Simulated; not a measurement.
CH7NSSeSi, SMILES CS[SiH](N)[SeH], energies of removing a hydrogen

Program: the DFT code, driven from Python.

`ch7nssesi.py`:
```python
"""Cost of removing each kind of hydrogen from CH7NSSeSi, fragments frozen."""

import dft
from ase import Atoms

BASIS_SET = "def2-SVP"
XC = "r2scan"


def single_point(molecule, charge=0, unpaired=0):
    calc = (
        molecule.calculation()
        .basis(gaussian=BASIS_SET)
        .functional(XC)
    )
    if charge:
        calc = calc.charge(charge)
    if unpaired:
        calc = calc.spin("collinear", total=unpaired)
    report = calc.run(threads=1, backend="cpu").report
    if report["published_state_doubts"]:
        print("  doubts:", report["published_state_doubts"])
    return report["free_energy_ev"]

def without(molecule, index):
    rest = dft.Crystal.molecule()
    for i, site in enumerate(molecule.cartesian_sites):
        if i != index:
            rest = rest.atom(site.symbol, site.position_ang)
    return rest

atoms = Atoms(["C", "S", "Si", "N", "Se", "H", "H", "H", "H", "H", "H", "H"], positions=[
    [1.7724, 0.67, 0.0317],
    [1.3209, -0.6114, -1.1789],
    [-0.776, -0.6291, -0.6763],
    [-0.987, -0.9673, 1.068],
    [-1.7418, 1.3728, -1.195],
    [1.2666, 1.626, -0.2139],
    [1.5006, 0.3479, 1.0583],
    [2.869, 0.8309, -0.0095],
    [-1.4366, -1.6863, -1.4561],
    [-2.0148, -1.0404, 1.2379],
    [-0.5843, -1.9152, 1.2413],
    [-1.1889, 2.0021, 0.0925],
])
system = dft.Crystal.molecule_from_ase(atoms)

whole = single_point(system, 0)
hydrogen = single_point(dft.Crystal.molecule().atom("H", (0, 0, 0)), 0, 1)
print(f"E(molecule) = {whole:.5f} eV, E(H) = {hydrogen:.5f} eV")
for index in [7, 8, 10]:
    radical = single_point(without(system, index), 0, 1)
    print(f"H{index}: homolysis {96.485332 * (radical + hydrogen - whole):.1f} kJ/mol")
```

```console
$ python ch7nssesi.py
E(molecule) = -86687.00019 eV, E(H) = -13.58417 eV
H7: homolysis 459.5 kJ/mol
H8: homolysis 368.7 kJ/mol
H10: homolysis 459.6 kJ/mol
```

Notes:
- Total energies depend on the basis set; only differences at equal settings carry meaning.
- The geometry is a force-field or estimated start, not a minimum of this method, and the basis set is short of its limit. All parts are taken at fixed geometry, without zero-point energy.
- The spin-orbit lowering of heavy atoms is left out.
- Finished in 100 s on 1 thread of Arm Neoverse V1, with other jobs on the host, peak memory 0.35 GiB.
